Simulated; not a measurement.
# Re3Pd: a trial structure relaxed

Where does Re3Pd go from the start given, A15 type (Pm-3n, No. 223)?

Program: an electronic-structure code. Level of theory: DFT PBE, scalar-relativistic, plane waves, PAW. These are calculated values, not measurements.

## Step 1: The starting structure

The structure is cubic, space group Pm-3n (No. 223). The conventional cell has a = 4.927 Å, b = 4.927 Å, c = 4.927 Å, α = 90.00°, β = 90.00°, γ = 90.00°. Re (site symmetry -4m2) is surrounded by 2 Re at 2.46 Å and 4 Pd at 2.75 Å. Pd (site symmetry m-3) has 12 Re at 2.75 Å as nearest neighbours.

As a file:

```cif
data_structure
_symmetry_space_group_name_H-M 'Pm-3n'
_symmetry_Int_Tables_number 223
_cell_length_a 4.9273
_cell_length_b 4.9273
_cell_length_c 4.9273
_cell_angle_alpha 90.000
_cell_angle_beta 90.000
_cell_angle_gamma 90.000
_cell_volume 119.63
loop_
_atom_site_label
_atom_site_type_symbol
_atom_site_symmetry_multiplicity
_atom_site_Wyckoff_symbol
_atom_site_fract_x
_atom_site_fract_y
_atom_site_fract_z
_atom_site_occupancy
Re1 Re 6 c 0.00000 0.50000 0.25000 1
Pd1 Pd 2 a 0.00000 0.00000 0.00000 1
```

## Step 2: Quick check of gap, pressure and forces

The input, input.yaml:

```yaml
crystal:
  lattice:
    - [4.9272976095, 0.0, 0.0]
    - [0.0, 4.9272976095, 0.0]
    - [0.0, 0.0, 4.9272976095]
  atoms:
    - { symbol: Re, position: [0.0, 0.5, 0.25] }
    - { symbol: Re, position: [0.0, 0.5, 0.75] }
    - { symbol: Re, position: [0.25, 0.0, 0.5] }
    - { symbol: Re, position: [0.75, 0.0, 0.5] }
    - { symbol: Re, position: [0.5, 0.75, 0.0] }
    - { symbol: Re, position: [0.5, 0.25, 0.0] }
    - { symbol: Pd, position: [0.0, 0.0, 0.0] }
    - { symbol: Pd, position: [0.5, 0.5, 0.5] }
basis:
  ecutwfc: 420
kpoints:
  mp_grid: { grid: [4, 4, 4] }
hamiltonian:
  xc: pbe
scf:
  occupations: { method: gaussian, width: 0.1 }
  lower_state_search: "off"
output:
  forces: true
  stress: true
  eigenvalues: true
```

Launch:

```sh
$ dft run input.yaml --threads 1 --pin off --max-ram 2560MiB --backend cpu --events-out ev --progress --plain --runs-dir out
```

What it wrote, cut to the lines that bear on the results:

```text
[...]
SCF converged after 6 iterations
Free energy (F): -79152.259663 eV
[...]
E sigma→0 (E₀):  -79152.248456 eV
Entropy (-TS):   -0.022414 eV (-2.802 meV/atom)
Fermi energy:    23.319342 eV
[...]
--- Forces (eV/Å), atoms counted from 1 ---
  atom   1  Re    -0.00000000     0.00000000    -0.00000000
  atom   2  Re    -0.00000000     0.00000000     0.00000000
  atom   3  Re     0.00000000    -0.00000000     0.00000000
  atom   4  Re     0.00000000     0.00000000     0.00000000
  atom   5  Re     0.00000000    -0.00000000     0.00000000
  atom   6  Re    -0.00000000     0.00000000     0.00000000
  atom   7  Pd     0.00000000    -0.00000000     0.00000000
  atom   8  Pd     0.00000000    -0.00000000     0.00000000
[...]
--- Stress (GPa, compression-positive) ---
        1.742377       0.000000       0.000000
       -0.000000       1.742377       0.000000
        0.000000       0.000000       1.742377
  P = ⅓ Tr σ = 1.7424 GPa (17.424 kbar)
--- Band table (eV; the first three rows and the last of 10) ---
[...]
```

Wall time 4.4 s (1 thread of Arm Neoverse V2, shared host); peak memory 0.4 GiB.

Read-out: pressure 1.7 GPa, largest force 0.00 eV/Å, gap on this mesh none (metal). By this gap the next run takes a mesh of 8×8×8.

## Step 3: The relaxation

Edit input.yaml of step 2 so:

```diff
@@ -17,3 +17,3 @@
 kpoints:
-  mp_grid: { grid: [4, 4, 4] }
+  mp_grid: { grid: [8, 8, 8] }
 hamiltonian:
@@ -22,3 +22,2 @@
   occupations: { method: gaussian, width: 0.1 }
-  lower_state_search: "off"
 output:
@@ -27 +26,6 @@
   eigenvalues: true
+relax:
+  adjacent_minimum: "off"
+  f_tol: 0.01
+  max_steps: 80
+  cell: { stress_tol: 0.05 }
```

Launch:

```sh
$ dft run input.yaml --threads 1 --pin off --max-ram 2560MiB --backend cpu --events-out ev --progress --plain --runs-dir out
```

What it wrote:

```text
Warning: RAYON_NUM_THREADS=1 ignored (pool sized by the plan → 1); use --threads N
Engine: dft, aarch64-unknown-linux-gnu
Pseudopotentials: kind: paw
Pseudopotential: Re, paw, valence charge 15, recommended cutoff 420 eV (normal), Re.paw
Pseudopotential: Pd, paw, valence charge 18, recommended cutoff 420 eV (normal), Pd.paw
Functional definition: PBE
  parameter kappa = 0.804
  parameter beta = 0.06672455060314922
  exchange = pbe_x(kappa = kappa, mu = beta*pi^2/3)
  correlation = pbe_c(beta = beta)
Crystal: 8 atoms, lattice volume = 119.626 Å³
Basis set: ecut = 420 eV, 2325 PW (Γ), exchange–correlation on 72×72×72 points (8 copies of the dense FFT grid, shifted against one another)
Bands: 76, of which v1, the nominal top of the filled ones, is band 63 counted from 1 (62 counted from 0)
Symmetry: 48 space group operations
Space group: Pm-3n (ITA 223), of the structure as read, at distance tolerance 4.9e-5 Å
k-points: 35 of 512
Non-local potential: Re, projectors of the file, l = 0: 3, l = 1: 2, l = 2: 2, l = 3: 1
Non-local potential: Pd, projectors of the file, l = 0: 2, l = 1: 2, l = 2: 2, l = 3: 1
PAW form: soft (Blöchl's): semilocal exchange-correlation on the pseudo side does not see the compensation charge
PAW one-centre angular grid: Re, 590 points (default); XC on 64 Gauss nodes
PAW one-centre angular grid: Pd, 590 points (default); XC on 64 Gauss nodes
Initial density: superposition of atomic densities (neutral atoms: chi_scale 0, normalization atom), corrected by the library's trained network
Initial wavefunctions: pseudopotential atomic-orbital guess
Functional: x = pbe(κ = 0.804, μ = 0.2195149727645171), c = pbe(β = 0.06672455060314922)
SCF iter   1: F=—  HF=-79152.084895 eV  |F-HF|=—  |Δ(HF+E_count)|=         —  Δρ=1.11e-2  dr2=1.51e-1  ethr=1.77e-3  ⟨swp⟩=5.0  Hψ=8877  notcnv=0
preconditioner: auto → Kerker (q_TF=auto, 2.752 Å⁻¹)  [metal: Δε(μ)=0.045 eV  Ē_g=5.606 eV  σ=0.100 eV  W_gap=0.25  n_scr=32 (ndim 8)  ℏωp=26.7 eV  f_vac=0.000  D(μ)=4.92/eV (n_scr^D=32)]
SCF iter   2: F=—  HF=-79152.070414 eV  |F-HF|=—  |Δ(HF+E_count)|=   1.45e-2  Δρ=5.28e-3  dr2=2.95e-2  ethr=1.20e-4  ⟨swp⟩=1.0  Hψ=3083  notcnv=0
SCF iter   3: F=—  HF=-79152.067112 eV  |F-HF|=—  |Δ(HF+E_count)|=   3.30e-3  Δρ=1.03e-3  dr2=1.33e-3  ethr=2.34e-5  ⟨swp⟩=2.0  Hψ=3033  notcnv=0
SCF iter   4: F=—  HF=-79152.066939 eV  |F-HF|=—  |Δ(HF+E_count)|=   1.73e-4  Δρ=2.18e-4  dr2=6.05e-5  ethr=1.06e-6  ⟨swp⟩=2.0  Hψ=3424  notcnv=0
SCF iter   5: F=—  HF=-79152.066956 eV  |F-HF|=—  |Δ(HF+E_count)|=   1.78e-5  Δρ=4.64e-5  dr2=3.10e-6  ethr=4.80e-8  ⟨swp⟩=2.0  Hψ=3569  notcnv=0
SCF iter   6: F=-79152.066956 eV  HF=-79152.066956 eV  |F-HF|=3.06e-10  |Δ(HF+E_count)|=   4.27e-7  Δρ=7.32e-6  dr2=3.72e-8  ethr=7.94e-11  ⟨swp⟩=6.7  Hψ=11252  notcnv=0
SCF 1 converged in 6 iterations: F = -79152.066956 eV  dr2 = 3.72e-8
relax step   1: F+E_penalty+E_count = -79152.06695586 eV  Δ(F+E_penalty+E_count) = +0.000e0 eV  max|allowed force component| = 9.322e-18 eV/Å  Δτ_max = 0.0000 Å  P = +1.498 GPa  Ω = 119.626 Å³  (6 SCF iters, dr2 threshold 1.00e-7 eV, accepted)
Crystal: 8 atoms, lattice volume = 121.359 Å³
Basis set: ecut = 420 eV, 2373 PW (Γ), exchange–correlation on 72×72×72 points (8 copies of the dense FFT grid, shifted against one another)
Initial density: handed on by an earlier stage of this run
Initial wavefunctions: those handed on with the density
iter 1 solved again at ethr=3.28e-5 eV; its pass at ethr=3.10e-3 eV (dr2=4.13e-2 eV) is discarded
SCF iter   1: F=—  HF=-79152.062926 eV  |F-HF|=—  |Δ(HF+E_count)|=         —  Δρ=4.12e-3  dr2=4.15e-2  ethr=3.28e-5  ⟨swp⟩=1.0  Hψ=10220  notcnv=0
preconditioner: auto → Kerker (q_TF=auto, 2.745 Å⁻¹)  [metal: Δε(μ)=0.046 eV  Ē_g=5.479 eV  σ=0.100 eV  W_gap=0.25  n_scr=32 (ndim 8)  ℏωp=26.5 eV  f_vac=0.000  D(μ)=5.17/eV (n_scr^D=32)]
SCF iter   2: F=—  HF=-79152.058566 eV  |F-HF|=—  |Δ(HF+E_count)|=   4.36e-3  Δρ=1.80e-3  dr2=9.48e-3  ethr=3.28e-5  ⟨swp⟩=1.0  Hψ=2662  notcnv=0
SCF iter   3: F=—  HF=-79152.057037 eV  |F-HF|=—  |Δ(HF+E_count)|=   1.53e-3  Δρ=4.60e-4  dr2=6.07e-4  ethr=7.52e-6  ⟨swp⟩=1.3  Hψ=2680  notcnv=0
SCF iter   4: F=—  HF=-79152.056979 eV  |F-HF|=—  |Δ(HF+E_count)|=   5.85e-5  Δρ=1.01e-4  dr2=9.75e-6  ethr=4.81e-7  ⟨swp⟩=2.0  Hψ=3660  notcnv=0
iter 5 did not close the SCF: its close was put off for the readings that it lacked (scf_convergence_deferred on its scf_iter line)
SCF iter   5: F=-79152.056976 eV  HF=-79152.056976 eV  |F-HF|=3.62e-7  |Δ(HF+E_count)|=   2.26e-6  Δρ=1.90e-5  dr2=5.26e-7  ethr=7.74e-9  ⟨swp⟩=2.0  Hψ=4861  notcnv=0
SCF iter   6: F=-79152.056976 eV  HF=-79152.056976 eV  |F-HF|=2.67e-8  |Δ(HF+E_count)|=   6.04e-8  Δρ=4.31e-6  dr2=3.27e-8  ethr=4.17e-10  ⟨swp⟩=2.0  Hψ=8310  notcnv=0
SCF 2 converged in 6 iterations: F = -79152.056976 eV  dr2 = 3.27e-8
relax step   2: F+E_penalty+E_count = -79152.05697635 eV  Δ(F+E_penalty+E_count) = +9.980e-3 eV  max|allowed force component| = 2.902e-17 eV/Å  Δτ_max = 0.0000 Å  P = -2.995 GPa  Ω = 121.359 Å³  energy of the carried Pulay correction = -1.547e-3 eV  (6 SCF iters, dr2 threshold 8.00e-7 eV, rejected (line search))
Crystal: 8 atoms, lattice volume = 120.198 Å³
iter 1 solved again at ethr=1.44e-5 eV; its pass at ethr=3.10e-3 eV (dr2=1.81e-2 eV) is discarded
SCF iter   1: F=—  HF=-79152.071648 eV  |F-HF|=—  |Δ(HF+E_count)|=         —  Δρ=2.77e-3  dr2=1.85e-2  ethr=1.44e-5  ⟨swp⟩=1.0  Hψ=8023  notcnv=0
preconditioner: auto → Kerker (q_TF=auto, 2.750 Å⁻¹)  [metal: Δε(μ)=0.036 eV  Ē_g=5.513 eV  σ=0.100 eV  W_gap=0.20  n_scr=32 (ndim 8)  ℏωp=26.7 eV  f_vac=0.000  D(μ)=5.25/eV (n_scr^D=32)]
SCF iter   2: F=—  HF=-79152.069761 eV  |F-HF|=—  |Δ(HF+E_count)|=   1.89e-3  Δρ=1.23e-3  dr2=4.33e-3  ethr=1.44e-5  ⟨swp⟩=1.0  Hψ=2662  notcnv=0
SCF iter   3: F=—  HF=-79152.069069 eV  |F-HF|=—  |Δ(HF+E_count)|=   6.92e-4  Δρ=3.06e-4  dr2=2.68e-4  ethr=3.44e-6  ⟨swp⟩=1.3  Hψ=2680  notcnv=0
SCF iter   4: F=—  HF=-79152.069005 eV  |F-HF|=—  |Δ(HF+E_count)|=   6.44e-5  Δρ=6.22e-5  dr2=3.58e-6  ethr=2.13e-7  ⟨swp⟩=2.0  Hψ=3666  notcnv=0
SCF iter   5: F=—  HF=-79152.069057 eV  |F-HF|=—  |Δ(HF+E_count)|=   5.24e-5  Δρ=1.08e-5  dr2=1.71e-7  ethr=2.84e-9  ⟨swp⟩=2.0  Hψ=4861  notcnv=0
SCF iter   6: F=—  HF=-79152.069057 eV  |F-HF|=—  |Δ(HF+E_count)|=   1.95e-8  Δρ=2.04e-6  dr2=6.24e-9  ethr=1.35e-10  ⟨swp⟩=2.0  Hψ=3715  notcnv=0
SCF iter   7: F=—  HF=-79152.069057 eV  |F-HF|=—  |Δ(HF+E_count)|=  4.95e-10  Δρ=3.12e-7  dr2=9.92e-11  ethr=4.95e-12  ⟨swp⟩=2.1  Hψ=3305  notcnv=0
SCF iter   8: F=-79152.069057 eV  HF=-79152.069057 eV  |F-HF|=1.46e-11  |Δ(HF+E_count)|=  1.46e-11  Δρ=5.42e-8  dr2=3.34e-12  ethr=1.00e-12  ⟨swp⟩=3.9  Hψ=7528  notcnv=0
SCF 3 converged in 8 iterations: F = -79152.069057 eV  dr2 = 3.34e-12
relax step   3: F+E_penalty+E_count = -79152.06905732 eV  Δ(F+E_penalty+E_count) = -2.101e-3 eV  max|allowed force component| = 2.233e-17 eV/Å  Δτ_max = 0.0000 Å  P = -0.027 GPa  Ω = 120.198 Å³  energy of the carried Pulay correction = -5.133e-4 eV  (8 SCF iters, accepted)
Initial wavefunctions: pseudopotential atomic-orbital guess (no wavefunctions were taken with the density)
iter 1 solved again at ethr=6.98e-9 eV; its pass at ethr=3.10e-3 eV (dr2=8.79e-6 eV) is discarded
SCF iter   1: F=—  HF=-79152.069485 eV  |F-HF|=—  |Δ(HF+E_count)|=         —  Δρ=3.55e-5  dr2=7.85e-8  ethr=6.98e-9  ⟨swp⟩=3.8  Hψ=16261  notcnv=0
preconditioner: auto → Kerker (q_TF=auto, 2.750 Å⁻¹)  [metal: Δε(μ)=0.042 eV  Ē_g=5.527 eV  σ=0.100 eV  W_gap=0.23  n_scr=32 (ndim 8)  ℏωp=26.7 eV  f_vac=0.000  D(μ)=5.19/eV (n_scr^D=32)]
SCF iter   2: F=—  HF=-79152.069537 eV  |F-HF|=—  |Δ(HF+E_count)|=   5.18e-5  Δρ=1.81e-5  dr2=2.07e-8  ethr=6.23e-11  ⟨swp⟩=2.0  Hψ=4719  notcnv=0
SCF iter   3: F=—  HF=-79152.069538 eV  |F-HF|=—  |Δ(HF+E_count)|=   5.29e-7  Δρ=8.13e-7  dr2=1.24e-10  ethr=1.64e-11  ⟨swp⟩=2.9  Hψ=4599  notcnv=0
iter 4 did not close the SCF: its close was put off for the readings that it lacked (scf_convergence_deferred on its scf_iter line)
SCF iter   4: F=-79152.069538 eV  HF=-79152.069538 eV  |F-HF|=1.46e-11  |Δ(HF+E_count)|=  5.24e-10  Δρ=1.94e-7  dr2=1.77e-11  ethr=1.00e-12  ⟨swp⟩=1.0  Hψ=2660  notcnv=0
iter 5 did not close the SCF: its close was put off for the readings that it lacked (scf_convergence_deferred on its scf_iter line)
SCF iter   5: F=-79152.069538 eV  HF=-79152.069538 eV  |F-HF|=0.00e0  |Δ(HF+E_count)|=  1.46e-11  Δρ=3.20e-8  dr2=1.34e-12  ethr=1.00e-12  ⟨swp⟩=1.0  Hψ=2660  notcnv=0
iter 6 did not close the SCF: its close was put off for the readings that it lacked (scf_convergence_deferred on its scf_iter line)
SCF iter   6: F=-79152.069538 eV  HF=-79152.069538 eV  |F-HF|=1.46e-11  |Δ(HF+E_count)|=    0.00e0  Δρ=5.92e-9  dr2=5.84e-14  ethr=1.00e-12  ⟨swp⟩=1.0  Hψ=2660  notcnv=0
iter 7 did not close the SCF: its close was put off for the readings that it lacked (scf_convergence_deferred on its scf_iter line)
SCF iter   7: F=-79152.069538 eV  HF=-79152.069538 eV  |F-HF|=1.46e-11  |Δ(HF+E_count)|=    0.00e0  Δρ=1.23e-9  dr2=1.25e-15  ethr=1.00e-12  ⟨swp⟩=1.0  Hψ=2660  notcnv=0
SCF iter   8: F=-79152.069538 eV  HF=-79152.069538 eV  |F-HF|=1.46e-11  |Δ(HF+E_count)|=  1.46e-11  Δρ=2.37e-10  dr2=1.15e-16  ethr=1.00e-12  ⟨swp⟩=1.0  Hψ=5460  notcnv=0
SCF 4 converged in 8 iterations: F = -79152.069538 eV  dr2 = 1.15e-16
relax step   4: F+E_penalty+E_count = -79152.06953757 eV  Δ(F+E_penalty+E_count) = -4.803e-4 eV  max|allowed force component| = 2.378e-17 eV/Å  Δτ_max = 0.0000 Å  P = -0.028 GPa  Ω = 120.198 Å³  stress off target by 2.81e-2 GPa  SCF on the basis re-selected at this cell (its energy is not comparable with the rows above)  (8 SCF iters)
basis re-selected at this cell: Δ(F+E_penalty+E_count) = -4.803e-4 eV, ΔP = -0.001 GPa vs the last step (what re-selecting the basis moved, of the pressure what is left beyond the Pulay correction that the steps carried, after the strain that the cell walked since its last selection, with what the two solves' SCF thresholds leave and, on support functions, any second-order correction that the steps lacked; it is no measure of the basis error at this ecutwfc). This SCF's stress stands 2.81e-2 GPa from its target on what of the cell is left free (relax.cell.stress_tol is 5.00e-2 GPa) and its largest allowed force component is 2.38e-17 eV/Å (relax.f_tol is 1.00e-2 eV/Å): within both
SCF converged after 8 iterations
Free energy (F): -79152.069538 eV
Harris-Foulkes:  -79152.069538 eV  (|F-HF|=1.46e-11)
Internal energy: -79152.043594 eV  (E = F + TS)
E sigma→0 (E₀):  -79152.056566 eV
Entropy (-TS):   -0.025944 eV (-3.243 meV/atom)
Fermi energy:    23.251627 eV
--- Per-component energies (eV) ---
  E_band       = -761.348132
  E_kinetic    = 4261.757188
  E_local      = -8381.355876  (includes V_loc(G=0)·N_el)
  E_nonlocal   = 725.719455
  E_hartree    = 3196.323492
  E_xc         = -2758.293558
  E_vxc        = -2244.372346  (∫ρ·V_xc dr)
  E_paw        = -59452.536090  (= ΣΔE_a)
  E_vpaw       = -1515.743534  (= ΣTr[D̂ρ^β])
  E_aug_tail   = -0.000003  (compensation charges beyond the density's cutoff)
  E_ewald      = -16743.658202
  E_smearing   = -0.025944  (= −TS)
  E_closure    = -0.000000  (closes the sum)
  Σ components = -79152.069538   (vs F -79152.069538, Δ=0.00e0)
--- Forces (eV/Å), atoms counted from 1 ---
  atom   1  Re     0.00000000    -0.00000000    -0.00000000
  atom   2  Re    -0.00000000     0.00000000     0.00000000
  atom   3  Re    -0.00000000    -0.00000000     0.00000000
  atom   4  Re     0.00000000     0.00000000    -0.00000000
  atom   5  Re    -0.00000000     0.00000000    -0.00000000
  atom   6  Re     0.00000000     0.00000000     0.00000000
  atom   7  Pd     0.00000000     0.00000000     0.00000000
  atom   8  Pd    -0.00000000    -0.00000000    -0.00000000
  max |Σ_I F_I| component: 7.58e-18 eV/Å
--- Stress (GPa, compression-positive) ---
       -0.028128      -0.000000      -0.000000
       -0.000000      -0.028128       0.000000
       -0.000000       0.000000      -0.028128
  P = ⅓ Tr σ = -0.0281 GPa (-0.281 kbar)
--- Band table (eV; the first three rows and the last of 35) ---
  k-point 0: bands = ["-62.2113", "-62.2110", "-57.3817", "-57.3502", "-57.3502", "-57.2131", "-57.2131", "-57.2131", "-27.9443", "-27.9443", "-27.9443", "-27.9423", "-27.9423", "-27.9423", "-20.1611", "-20.1611", "-20.0317", "-19.3680", "-19.3680", "-19.3680", "-19.0661", "-19.0661", "-19.0661", "-19.0594", "-19.0594", "-19.0594", "-18.9754", "-18.9754", "-18.9754", "-18.4333", "-18.4333", "-18.4333", "13.3232", "16.1390", "16.1390", "17.6361", "17.6361", "17.6361", "17.8344", "18.0622", "18.1317", "18.1317", "18.1317", "18.7202", "18.7202", "19.0814", "19.0814", "19.0814", "19.4006", "19.4006", "19.4006", "19.4918", "19.6671", "19.6671", "20.3336", "20.3336", "20.3336", "21.8398", "21.8398", "22.1577", "22.1577", "22.1577", "23.6265", "23.6265", "23.6265", "24.7861", "24.7861", "25.5249", "25.5249", "25.5249", "25.7819", "25.7819", "25.7819", "27.5907", "27.5907", "28.0764"]
  k-point 1: bands = ["-62.2113", "-62.2110", "-57.3792", "-57.3511", "-57.3463", "-57.2187", "-57.2131", "-57.2131", "-27.9443", "-27.9443", "-27.9439", "-27.9424", "-27.9424", "-27.9420", "-20.1585", "-20.1302", "-20.0081", "-19.3661", "-19.3661", "-19.3556", "-19.0885", "-19.0885", "-19.0715", "-19.0627", "-19.0342", "-19.0342", "-18.9795", "-18.9795", "-18.9788", "-18.5029", "-18.4334", "-18.4334", "13.4652", "16.0853", "16.2853", "17.2582", "17.6101", "17.6101", "18.0674", "18.1433", "18.1433", "18.1452", "18.2362", "18.4249", "18.7871", "19.0607", "19.1576", "19.1576", "19.2367", "19.2367", "19.2823", "19.6505", "19.7593", "19.9096", "20.1635", "20.5293", "20.5293", "21.7206", "21.9343", "22.1397", "22.1595", "22.1595", "23.6701", "23.6701", "23.8378", "24.6115", "24.6271", "25.4587", "25.4587", "25.6524", "25.6592", "25.6592", "25.8797", "26.6992", "27.4101", "28.0153"]
  k-point 2: bands = ["-62.2113", "-62.2110", "-57.3737", "-57.3536", "-57.3338", "-57.2346", "-57.2131", "-57.2131", "-27.9443", "-27.9443", "-27.9429", "-27.9427", "-27.9427", "-27.9415", "-20.1510", "-20.1067", "-19.8735", "-19.3619", "-19.3619", "-19.3211", "-19.1061", "-19.1061", "-19.1057", "-19.0529", "-19.0110", "-19.0110", "-18.9887", "-18.9884", "-18.9884", "-18.6984", "-18.4338", "-18.4338", "13.8711", "15.9517", "16.6067", "16.9117", "17.5339", "17.5339", "17.7773", "18.1583", "18.1583", "18.1821", "18.1865", "18.4689", "18.7600", "19.0712", "19.0712", "19.2136", "19.3272", "19.3272", "19.3689", "19.6814", "19.9454", "20.0861", "20.4307", "20.8340", "20.8340", "21.4968", "22.0632", "22.0673", "22.0673", "22.0750", "23.7992", "23.7992", "24.1774", "24.2710", "24.3332", "25.3946", "25.3946", "25.4376", "25.4574", "25.4574", "25.8643", "26.0325", "27.0046", "27.7092"]
  k-point 34: bands = ["-62.2110", "-62.2110", "-57.2874", "-57.2874", "-57.2874", "-57.2874", "-57.2874", "-57.2874", "-27.9418", "-27.9418", "-27.9418", "-27.9418", "-27.9418", "-27.9418", "-19.3459", "-19.3459", "-19.3459", "-19.3459", "-19.3459", "-19.3459", "-19.3029", "-19.3029", "-19.0830", "-19.0830", "-19.0830", "-19.0830", "-19.0830", "-19.0830", "-19.0314", "-19.0314", "-19.0314", "-19.0314", "16.9983", "16.9983", "16.9983", "16.9983", "16.9983", "16.9983", "18.0242", "18.0242", "18.0242", "18.0242", "18.1927", "18.1927", "19.5350", "19.5350", "19.5350", "19.5350", "19.5350", "19.5350", "20.1981", "20.1981", "20.1981", "20.1981", "20.1981", "20.1981", "22.2387", "22.2387", "22.2387", "22.2387", "22.2387", "22.2387", "23.3477", "23.3477", "23.3477", "23.3477", "24.1822", "24.1822", "24.1822", "24.1822", "24.1822", "24.1822", "25.5718", "25.5718", "25.5718", "25.5718"]
--- Relaxed structure (3 steps of the walk, 2 accepted, 1 SCFs on fresh bases) ---
  F+E_penalty+E_count = -79152.06953757 eV   max|allowed force component| = 2.378e-17 eV/Å   (the final SCF, on the basis selected at the relaxed cell)
  cell:  # Å, volume = 120.1985 Å³
    - [4.935141905838644, -6.419766481290786e-35, 6.419766481290786e-35]
    - [-6.419766481290786e-35, 4.935141905838644, 0.0]
    - [1.2839532962581572e-34, 0.0, 4.935141905838644]
  atoms:
    - { symbol: Re, position: [8.751460642345887e-37, 0.49999999999999994, 0.24999999999999997] }
    - { symbol: Re, position: [8.75146064234586e-37, 0.49999999999999994, 0.7499999999999999] }
    - { symbol: Re, position: [0.24999999999999997, -7.595997460762193e-36, 0.49999999999999994] }
    - { symbol: Re, position: [0.7499999999999999, 5.432983108451354e-36, 0.49999999999999994] }
    - { symbol: Re, position: [0.49999999999999994, 0.7499999999999999, -1.5268336604547298e-37] }
    - { symbol: Re, position: [0.49999999999999994, 0.24999999999999997, 6.61627919530374e-37] }
    - { symbol: Pd, position: [2.612316965934234e-37, 5.4711539499627185e-37, 6.616279195303753e-37] }
    - { symbol: Pd, position: [0.49999999999999994, 0.49999999999999994, 0.49999999999999994] }
```

Run time: 76 s. Hardware: 1 thread of Arm Neoverse V2, shared host; peak memory 0.53 GiB.

Relaxation path:

```csv
step,E - E(step 1) (eV/cell),largest force component (eV/Å),pressure (GPa),volume (Å³)
1,0.0000,0.0000,1.50,119.63
2,0.0100,0.0000,-3.00,121.36
3,-0.0021,0.0000,-0.03,120.20
4,-0.0026,0.0000,-0.03,120.20
```

Step 1 is the start. Step 4 repeats the geometry before it on a plane-wave basis chosen anew for that cell, so its energy need not be comparable with the rows above. Step 2 was tried and not accepted.

|  | before | after | change |
| --- | --- | --- | --- |
| a (Å) | 4.927 | 4.935 | +0.2 % |
| b (Å) | 4.927 | 4.935 | +0.2 % |
| c (Å) | 4.927 | 4.935 | +0.2 % |
| volume (Å³/atom) | 14.95 | 15.02 | +0.5 % |
| shortest distance (Å) | 2.464 | 2.468 | +0.2 % |
| space group (0.01 Å) | Pm-3n | Pm-3n | same |

The run keeps the 48 symmetry operations of the start, so it could not have lowered the symmetry.

(Part 1 of 2 ends here.)
